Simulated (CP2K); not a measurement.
# IPEA1-xTB run of GeNH3O (SMILES [NH2][Ge][OH]), part 2 of 2

CP2K 2026.2. Earlier steps stand in the parts before.

### 3 The distorted shape

The input, run.inp:

```
&global
 project run
 run_type ENERGY
 print_level MEDIUM
&end global

&force_eval
 method QS
 &dft
  &qs
   method XTB
   eps_default 1.0E-10
   &xtb
    gfn_type TBLITE
    &tblite
     method IPEA1
    &end tblite
    check_atomic_charges F
   &end xtb
  &end qs
  &poisson
   periodic NONE
   poisson_solver ANALYTIC
  &end poisson
  &scf
   scf_guess ATOMIC
   eps_scf 1.0E-07
   max_scf 150
   added_mos 8
   &diagonalization
    algorithm STANDARD
   &end diagonalization
   &mixing
    method DIRECT_P_MIXING
    alpha 0.4
   &end mixing
  &end scf
  &print
   &moments
    periodic F
    reference COM
    max_moment 1
   &end moments
   &mo ON
    energies T
    occupation_numbers T
    ndigits 6
    &each
     qs_scf 0
    &end each
    add_last NUMERIC
   &end mo
   &hirshfeld OFF
   &end hirshfeld
  &end print
 &end dft
 &subsys
  &cell
   abc 11.1 10 10.5
   periodic NONE
  &end cell
  &coord
   N     -0.779050     0.039194    -0.694332
   Ge     0.530365    -1.047167    -0.349669
   O      1.463052    -0.260784     0.940140
   H     -1.595272    -0.079928    -1.182309
   H     -0.964336     0.948188    -0.038416
   H      1.240637     0.527523     1.346659
  &end coord
  &topology
   &center_coordinates
   &end center_coordinates
  &end topology
 &end subsys
&end force_eval
```

Started as:

```console
$ OMP_NUM_THREADS=1 cp2k.psmp -i run.inp -o run.out
```

What it wrote:

```text
CP2K| version string:                                       CP2K version 2026.2
 CP2K| Input file name                                                   run.inp

 GLOBAL| Basis set file name                                           BASIS_SET
 GLOBAL| Potential file name                                           POTENTIAL
 GLOBAL| Coordinate file name                                      __STD_INPUT__
 GLOBAL| Method name                                                        CP2K
 GLOBAL| Project name                                                        run
 GLOBAL| Run type                                                         ENERGY
 GLOBAL| FFT library                                                       FFTW3
 GLOBAL| Diagonalization library                                       ScaLAPACK
 GLOBAL| Global print level                                               MEDIUM
 GLOBAL| Total number of message passing processes                             1
 GLOBAL| Number of threads for this process                                    1
 GLOBAL| CPU model name           Intel(R) Xeon(R) Platinum 8259CL CPU @ 2.50GHz

 CELL| Volume [angstrom^3]:                                          1165.500000
 CELL| Vector a [angstrom]:      11.100     0.000     0.000   |a| =    11.100000
 CELL| Vector b [angstrom]:       0.000    10.000     0.000   |b| =    10.000000
 CELL| Vector c [angstrom]:       0.000     0.000    10.500   |c| =    10.500000
 CELL| Angle (b,c), alpha [degree]:                                    90.000000
 CELL| Angle (a,c), beta  [degree]:                                    90.000000
 CELL| Angle (a,b), gamma [degree]:                                    90.000000
 CELL| Numerically orthorhombic:                                             YES
 CELL| Periodicity                                                          NONE

 GENERATE|  Preliminary Number of Bonds generated:                             0
 GENERATE|  Achieved consistency in connectivity generation.

                  #####   #####        #     #   #     #       #
                 #     # #     #      #    ##### #     #   # #####  ####
                 #     # #           #       #   ###   #       #   #    #
                 #     #  #####     #        #   #  #  #   #   #   ######
                 #   # #       #   #         #   #   # #   #   #   #
                 #    #  #     #  #          #   #  #  # # #   #    #   #
                  #### #  #####  #           #   ###   ##  #   #     ###

                                   IPEA1-xTB
                                 Version 0.0

 xTB| Parameter file                                             xTB1_parameters
 xTB| Basis expansion STO-NG                                                   6
 xTB| Basis expansion STO-NG for Hydrogen                                      4
 xTB| Repulsive pair potential accuracy                               0.1000E-09
 xTB| Repulsive enhancement factor                                      0.000000
 xTB| Halogen interaction potential                                            T
 xTB| Halogen interaction potential cutoff radius                         20.000
 xTB| Nonbonded interactions                                                   F
 xTB| vdW potential type:                                              DFTD3(BJ)
 xTB| D3 Dispersion: Parameter                                         dftd3.dat
 xTB| Huckel constants ks kp kd                        1.850     2.250     2.000
 xTB| Huckel constants ksp k2sh                                  2.080     2.850
 xTB| Mataga-Nishimoto exponent                                            2.000
 xTB| Repulsion potential exponent                                         1.500
 xTB| Coordination number scaling kcn(s) kcn(p) kc     0.006    -0.003    -0.005
 xTB| Electronegativity scaling                                           -0.007
 xTB| Halogen potential scaling kxr kx2                          1.300     0.440
 xTB| SCC mixer:                                                       AUTO
 xTB| tblite accuracy:                                                 1.000E+00
 xTB| tblite SCC mixer damping:                                            0.400
 xTB| tblite SCC mixer iterations:                                           250
 xTB| tblite SCC mixer memory:                                               250
 xTB| tblite SCC mixer solver:                                         GVD
 xTB| tblite SCC mixer omega0:                                         1.000E-02
 xTB| tblite SCC mixer min weight:                                     1.000E+00
 xTB| tblite SCC mixer max weight:                                     1.000E+05
 xTB| tblite SCC mixer weight factor:                                  1.000E-02

 ATOMIC KIND INFORMATION

  1. Atomic kind: N                                     Number of atoms:       1

     Orbital Basis Set                                                 N _STO-9G

       Number of orbital shell sets:                                           3
       Number of orbital shells:                                               3
       Number of primitive Cartesian functions:                               21
       Number of Cartesian basis functions:                                    5
       Number of spherical basis functions:                                    5
       Norm type:                                                              3

     AE Potential information for                                       Nitrogen
       Gaussian exponent of the core charge distribution:               3.555556
       Electronic configuration (s p d ...):                       2   3   0   0

[... 106 lines left out ...]
 Extrapolation method: initial_guess

 Number of electrons:                                                         18
 Number of occupied orbitals:                                                  9
 Number of molecular orbitals:                                                25

 Number of orbital functions:                                                 25
 Number of independent orbital functions:                                     25

 SCF WAVEFUNCTION OPTIMIZATION

  Step     Update method      Time    Convergence         Total energy    Change
  ------------------------------------------------------------------------------
     1 TBLite/Diag 0.40E+00    0.0     1.14843051       -12.7586326927 -1.28E+01
     2 TBLite/Diag 0.40E+00    0.0     1.92943013        -5.4810915364  7.28E+00
     3 TBLite/Diag 0.40E+00    0.0     1.22633278       -10.3745246513 -4.89E+00
     4 TBLite/Diag 0.40E+00    0.0     0.75103869       -12.1189509651 -1.74E+00
     5 TBLite/Diag 0.40E+00    0.0     0.11815415       -12.2542186230 -1.35E-01
     6 TBLite/Diag 0.40E+00    0.0     0.03077496       -12.2407521676  1.35E-02
     7 TBLite/Diag 0.40E+00    0.0     0.37239296       -12.0348609646  2.06E-01
     8 TBLite/Diag 0.40E+00    0.0     0.09552856       -12.2088207851 -1.74E-01
     9 TBLite/Diag 0.40E+00    0.0     0.06291137       -12.2953231988 -8.65E-02
    10 TBLite/Diag 0.40E+00    0.0     0.11080151       -12.3825868833 -8.73E-02
    11 TBLite/Diag 0.40E+00    0.0     0.03875130       -12.3903170589 -7.73E-03
    12 TBLite/Diag 0.40E+00    0.0     0.00365568       -12.3903889820 -7.19E-05
    13 TBLite/Diag 0.40E+00    0.0     0.00688951       -12.3901847532  2.04E-04
    14 TBLite/Diag 0.40E+00    0.0     0.00469100       -12.3904425897 -2.58E-04
    15 TBLite/Diag 0.40E+00    0.0     0.00278903       -12.3904807202 -3.81E-05
    16 TBLite/Diag 0.40E+00    0.0     0.00025297       -12.3904800910  6.29E-07
    17 TBLite/Diag 0.40E+00    0.0     0.00038971       -12.3904813577 -1.27E-06
    18 TBLite/Diag 0.40E+00    0.0     0.00007613       -12.3904813836 -2.58E-08
    19 TBLite/Diag 0.40E+00    0.0     0.00000842       -12.3904813839 -3.66E-10
    20 TBLite/Diag 0.40E+00    0.0     0.00000109       -12.3904813839  2.48E-12
    21 TBLite/Diag 0.40E+00    0.0     0.00000059       -12.3904813839 -2.98E-12
    22 TBLite/Diag 0.40E+00    0.0     0.00000031       -12.3904813839 -3.32E-13
    23 TBLite/Diag 0.40E+00    0.0     2.0577E-09       -12.3904813839 -1.60E-14

  *** SCF run converged in    23 steps ***

  Core Hamiltonian energy:                                    -12.54845232900162
  Repulsive potential energy:                                   0.11987493179094
  Electrostatic energy:                                         0.03941714272273
  Self-consistent dispersion energy:                            0.00000000000000
  Non-self consistent dispersion energy:                       -0.00132112945668
  Correction for halogen bonding:                               0.00000000000000
  Electronic entropic energy:                                  -0.00000000000000
  Fermi energy:                                                -0.28804216515756

  Total energy:                                               -12.39048138394464
  Total energy (extrapolated to T->0):                        -12.39048138394464

 MULLIKEN POPULATION ANALYSIS

  # Atom   Element   Kind        Atomic population                    Net charge
       1     N          1                 5.301459                     -0.301459
       2     Ge         2                 3.979415                      0.020585
       3     O          3                 6.329047                     -0.329047
       4     H          4                 0.808706                      0.191294
       5     H          4                 0.809483                      0.190517
       6     H          4                 0.771890                      0.228110
 # Total charge                          18.000000                     -0.000000

 TB_DIPOLE| Dipole type                                             non-periodic
 TB_DIPOLE| Ref. Point [Bohr]      11.50157187       8.14219884       9.40888340
 TB_DIPOLE| Moment [a.u.]          -0.83437047       0.63896972      -0.06337453
 TB_DIPOLE| Moment [Debye]         -2.12075799       1.62409888      -0.16108198
 TB_DIPOLE| Derivative [a.u.]       0.00000000       0.00000000       0.00000000

 MO| EIGENVALUES AND OCCUPATION NUMBERS
 MO|
 MO|  Index      Eigenvalue [a.u.]        Eigenvalue [eV]             Occupation
 MO|      1              -0.947111             -25.772207               2.000000
 MO|      2              -0.909365             -24.745089               2.000000
 MO|      3              -0.647209             -17.611452               2.000000
[... 21 lines of this table left out ...]
 MO|     25               7.982341             217.210553               0.000000
 MO| Sum:                                                              18.000000
 MO| E(Fermi):           -0.288042 a.u.         -7.838026 eV
 MO| Band gap:            0.174588 a.u.          4.750794 eV

 ENERGY| Total FORCE_EVAL ( QS ) energy [hartree]            -12.390481383944641

 MEMORY| Estimated peak process memory [MiB]                                 192

 -------------------------------------------------------------------------------
 ----                             MULTIGRID INFO                            ----
 -------------------------------------------------------------------------------
 total grid count     :          4830              cutoff [a.u.]            1.00

 -------------------------------------------------------------------------------
 -                                                                             -
 -                                T I M I N G                                  -
 -                                                                             -
 -------------------------------------------------------------------------------
 SUBROUTINE                       CALLS  ASD         SELF TIME        TOTAL TIME
                                MAXIMUM       AVERAGE  MAXIMUM  AVERAGE  MAXIMUM
 CP2K                                 1  1.0    0.007    0.007    0.076    0.076
 qs_energies                          1  2.0    0.000    0.000    0.057    0.057
 scf_env_do_scf                       1  3.0    0.000    0.000    0.053    0.053
 scf_env_do_scf_inner_loop           23  4.0    0.002    0.002    0.053    0.053
 qs_scf_new_mos                      23  5.0    0.000    0.000    0.045    0.045
 calculate_dm_sparse                 24  6.0    0.000    0.000    0.023    0.023
 cp_dbcsr_plus_fm_fm_t               24  7.0    0.000    0.000    0.023    0.023
 dbcsr_multiply_generic              24  8.0    0.001    0.001    0.017    0.017
 copy_dbcsr_to_fm                    47  6.4    0.001    0.001    0.011    0.011
 qs_init_subsys                       1  2.0    0.003    0.003    0.010    0.010
 make_m2s                            48  9.0    0.001    0.001    0.010    0.010
 dbcsr_complete_redistribute         95  8.2    0.004    0.004    0.009    0.009
 eigensolver                         24  6.0    0.001    0.001    0.008    0.008
 qs_diis_b_step                      22  6.0    0.000    0.000    0.007    0.007
 cp_fm_syevd                         24  7.0    0.000    0.000    0.006    0.006
 -------------------------------------------------------------------------------

 -------------------------------------------------------------------------------
```

It took 1.2 s on 1 thread of Intel Xeon Platinum 8259CL at 2.50GHz (Skylake/Cascade Lake), shared host; peak memory 0.19 GiB.

### 4 Outcome

This closing draws on all 2 parts.

At IPEA1-xTB:

| quantity | value |
| --- | --- |
| first shape: total energy | -12.41069 Eh |
| first shape: dipole moment (from atomic charges alone) | 2.40 D |
| first shape: HOMO energy | -12.00 eV |
| first shape: LUMO energy | -7.17 eV |
| first shape: HOMO–LUMO gap | 4.83 eV |
| distorted shape: total energy | -12.39048 Eh |
| distorted shape: dipole moment (from atomic charges alone) | 2.68 D |
| distorted shape: HOMO energy | -11.69 eV |
| distorted shape: LUMO energy | -6.94 eV |
| distorted shape: HOMO–LUMO gap | 4.75 eV |
| energy change with the atoms displaced | 0.550 eV |

In words: With the atoms displaced the energy rises by 0.55 eV (12.7 kcal/mol). The first shape isn't relaxed at this level, so the change isn't measured from a minimum. The dipole (first shape) comes from point charges on the atoms alone, without atomic dipoles, so it is partial. The dipole (distorted shape) comes from point charges on the atoms alone, without atomic dipoles, so it is partial.
